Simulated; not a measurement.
# CsHSO3: the cost of one run

Program: an electronic-structure code. Level of theory: DFT PBEsol, scalar-relativistic, plane waves, PAW. These are calculated values, not measurements.

## Step 1: The system as given

Symmetry: R3m, No. 160, trigonal system. Conventional cell: a = 6.502 Å, b = 6.502 Å, c = 8.575 Å, α = 90.00°, β = 90.00°, γ = 120.00°. Around Cs (site symmetry 3m) lie 12 O at 3.28 to 3.69 Å and 1 H at 3.42 Å. H (site symmetry 3m) is surrounded by 1 S at 1.36 Å. S (site symmetry 3m) is surrounded by 1 H at 1.36 Å and 3 O at 1.47 Å. Around O (site symmetry m) lie 1 S at 1.47 Å.

As a file:

```cif
data_structure
_symmetry_space_group_name_H-M 'P 1'
_symmetry_Int_Tables_number 1
_cell_length_a 4.7184
_cell_length_b 4.7184
_cell_length_c 4.7184
_cell_angle_alpha 87.111
_cell_angle_beta 87.111
_cell_angle_gamma 87.111
_cell_volume 104.66
loop_
_atom_site_label
_atom_site_type_symbol
_atom_site_fract_x
_atom_site_fract_y
_atom_site_fract_z
_atom_site_occupancy
Cs1 Cs 0.99569 0.99569 0.99569 1
H1 H 0.59737 0.59737 0.59737 1
S1 S 0.43925 0.43925 0.43925 1
O1 O 0.51919 0.14092 0.51919 1
O2 O 0.51919 0.51919 0.14092 1
O3 O 0.14092 0.51919 0.51919 1
```

The structure comes from the Materials Project (structure only).

## Step 2: Quick check of gap, pressure and forces

input.yaml reads:

```yaml
crystal:
  lattice:
    - [3.2512451267, 1.8771072491, 2.8582066899]
    - [-3.2512451267, 1.8771072491, 2.8582066899]
    - [0.0, -3.7542144982, 2.8582066899]
  atoms:
    - { symbol: Cs, position: [0.995686, 0.995686, 0.995686] }
    - { symbol: H, position: [0.597373, 0.597373, 0.597373] }
    - { symbol: S, position: [0.439247, 0.439247, 0.439247] }
    - { symbol: O, position: [0.51919, 0.140915, 0.51919] }
    - { symbol: O, position: [0.51919, 0.51919, 0.140915] }
    - { symbol: O, position: [0.140915, 0.51919, 0.51919] }
basis:
  ecutwfc: 420
kpoints:
  mp_grid: { grid: [6, 6, 6] }
hamiltonian:
  xc: pbesol
scf:
  occupations: { method: gaussian, width: 0.1 }
output:
  forces: true
  stress: true
  eigenvalues: true
```

Started as:

```
dft run input.yaml --threads 4 --pin off --max-ram 5120MiB --backend cpu --events-out ev --progress --plain --runs-dir out
```

Q: Estimate wall time and peak memory on 4 threads of an Arm CPU, shared host.

About 3.8 s, with a peak of 0.42 GiB.
